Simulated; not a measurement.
**AlH7SSi2: energies of removing a hydrogen from a Python script**

Aim: energies of removing a hydrogen, for AlH7SSi2, run from a script.

Computed with an electronic-structure code, driven from Python. Level of theory: r2SCAN0/cc-pVDZ.

### 1 The structure

Bond lengths: Al1–Si2 2.298 Å, Si2–Si3 2.207 Å, Si2–S4 2.082 Å, Al1–H5 1.656 Å, Al1–H6 1.620 Å, Si2–H7 1.486 Å, Si3–H8 1.488 Å, Si3–H9 1.491 Å, Si3–H10 1.499 Å, S4–H11 1.362 Å. Angles (14 of 16 angles, heavy atoms first): Al1–Si2–Si3 108.3°, Al1–Si2–S4 111.5°, Si3–Si2–S4 108.8°, Al1–Si2–H7 109.6°, Si3–Si2–H7 109.1°, S4–Si2–H7 109.5°, Si2–Al1–H5 120.4°, Si2–Al1–H6 123.0°, Si2–Si3–H8 110.4°, Si2–Si3–H9 112.1°, Si2–Si3–H10 110.7°, Si2–S4–H11 96.0°, H5–Al1–H6 116.6°, H8–Si3–H9 110.5°.

The script holds or builds the structure itself.

### 2 Script

Contents of alh7ssi2.py:

```python
"""Cost of removing each kind of hydrogen from AlH7SSi2, fragments frozen."""

import dft as az


def single_point(molecule, charge=0, unpaired=0):
    calc = (
        molecule.calculation()
        .basis(gaussian="cc-pVDZ")
        .functional("r2scan0")
        .scf(lower_state_search="light")
    )
    if charge:
        calc = calc.charge(charge)
    if unpaired:
        calc = calc.spin("collinear", total=unpaired)
    return calc.run(threads=1).report["free_energy_ev"]

def without(molecule, index):
    rest = az.Crystal.molecule()
    for i, site in enumerate(molecule.cartesian_sites):
        if i != index:
            rest = rest.atom(site.symbol, site.position_ang)
    return rest


def main() -> None:
    alh7ssi2 = (
        az.Crystal.molecule()
        .atom("Al", (-0.9707, 1.8663, -0.7071))
        .atom("Si", (-0.0269, -0.2292, -0.6843))
        .atom("Si", (1.0138, -0.4978, 1.2428))
        .atom("S", (-1.4698, -1.7172, -0.8802))
        .atom("H", (-1.8595, 2.3709, -2.0103))
        .atom("H", (-0.853, 2.9009, 0.5343))
        .atom("H", (0.9594, -0.345, -1.7902))
        .atom("H", (1.702, -1.8164, 1.2825))
        .atom("H", (0.089, -0.3561, 2.4038))
        .atom("H", (2.0885, 0.5331, 1.4122))
        .atom("H", (-0.6075, -2.7664, -0.783))
    )

    whole = single_point(alh7ssi2, 0)
    hydrogen = single_point(az.Crystal.molecule().atom("H", (0, 0, 0)), 0, 1)
    print(f"E(molecule) = {whole:.5f} eV, E(H) = {hydrogen:.5f} eV")
    for index in [5, 6, 9]:
        radical = single_point(without(alh7ssi2, index), 0, 1)
        print(f"H{index}: homolysis {23.060548 * (radical + hydrogen - whole):.1f} kcal/mol")
        anion = single_point(without(alh7ssi2, index), -1)
        print(f"H{index}: loss of a proton {23.060548 * (anion - whole):.1f} kcal/mol")


if __name__ == "__main__":
    main()
```

### 3 Launch

Run with:

```console
> python alh7ssi2.py
```

The log of the run:

```text
E(molecule) = -33297.76776 eV, E(H) = -13.58463 eV
H5: homolysis 80.7 kcal/mol
H5: loss of a proton 374.1 kcal/mol
H6: homolysis 78.6 kcal/mol
H6: loss of a proton 353.2 kcal/mol
H9: homolysis 86.8 kcal/mol
H9: loss of a proton 370.0 kcal/mol
```

Wall time 1.9 min (1 thread of Arm Neoverse V2, shared host); peak memory 0.44 GiB.

### 4 What the script built

Run 8 starts from these 10 atoms:

```xyz
10

Al   -0.971    1.866   -0.707
Si   -0.027   -0.229   -0.684
Si    1.014   -0.498    1.243
S    -1.470   -1.717   -0.880
H    -1.859    2.371   -2.010
H    -0.853    2.901    0.534
H     0.959   -0.345   -1.790
H     1.702   -1.816    1.282
H     0.089   -0.356    2.404
H    -0.608   -2.766   -0.783
```

### 5 What each run gave

The 8 runs, in the order started:

```tsv
run	system	unpaired or total moment	energy (eV)	<S²>	SCF cycles	CPU time (s)
1	AlH7SSi2	not set	-33297.7678	0.00	16	11
2	H	1	-13.5846	0.75	6	0.24
3	AlH6SSi2	1	-33280.6856	0.75	27	26
4	AlH6SSi2, charge -1	not set	-33281.5470	0.00	21	12
5	AlH6SSi2	1	-33280.7754	0.76	20	21
6	AlH6SSi2, charge -1	not set	-33282.4529	0.00	18	11
7	AlH6SSi2	1	-33280.4193	0.76	20	20
8	AlH6SSi2, charge -1	not set	-33281.7217	0.00	19	10
```

Totals carry meaning only in balanced differences at one level of theory.

### 6 Outcome

```
                                              quantity                               value
weakest bond to hydrogen among those tried (homolysis)  H6 (counted from 0), 78.6 kcal/mol
            easiest loss of a proton among those tried                  H6, 353.2 kcal/mol
                                         runs compared                                   8
```

**Reading.** The fragments aren't relaxed and zero-point energy is left out, so these aren't bond dissociation enthalpies. Losing a bare proton in the gas phase costs far more than homolysis, as charges must be parted. All 8 runs converged (6 to 27 cycles). The geometry is a force-field or estimated start, not a minimum of this method, and the basis set is short of its limit. All parts are taken at fixed geometry, without zero-point energy. Anions want diffuse functions, which this basis lacks.
